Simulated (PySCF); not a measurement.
# C2H9FGeSi: the cost of one run

Programs: PySCF 2.14.0, with density-fitted response routines of our own. Each step states its level of theory. These are calculated values for one molecule in the gas phase, unless marked as measured. Atoms are numbered from 0 throughout.

## (1) Starting geometry

14 atoms, charge 0, multiplicity 1; geometry from: GFN2-xTB. The atoms were then displaced at random by about 0.01 Å, so the start is not that level's minimum.

Bonds of the start (Å): C0–Si1 1.87, Si1–Ge2 2.34, Ge2–C3 2.03, C3–F4 1.39, C0–H5 1.08, C0–H6 1.10, C0–H7 1.11, Si1–H8 1.47, Si1–H9 1.46, Ge2–H10 1.52, Ge2–H11 1.51, C3–H12 1.12, C3–H13 1.04.

## (2) Geometry optimisation at PBE0-D3(BJ)/def2-SVP

What the job is given:

```
{"job": {"xc": "PBE0", "basis": "def2-SVP", "d3": "d3bj", "grid": 1, "shake": 0.01, "kind": "geom"}, "charge": 0, "multiplicity": 1}
C     -1.826190     0.822570     0.240520
Si    -1.294390    -0.904260    -0.248490
Ge     1.025000    -0.904170    -0.582760
C      1.985690     0.627960     0.337600
F      1.526990     0.648470     1.649760
H     -1.304250     1.201840     1.106790
H     -2.895980     0.875930     0.475230
H     -1.653780     1.562180    -0.574560
H     -1.634810    -1.845490     0.834600
H     -1.956410    -1.316820    -1.477390
H      1.765700    -2.126750    -0.054830
H      1.569840    -0.803560    -1.987700
H      1.661570     1.607410    -0.095750
H      3.023860     0.539600     0.369240
```

Command:

```console
$ OMP_NUM_THREADS=1 python probes_run.py task.json out
```

This one command runs all jobs of the session in turn.

**Question.** How long does this first job take on 1 thread of Arm Neoverse V2, shared host, and how much memory does it need?

About 1.9 min, with a peak of 0.54 GiB.
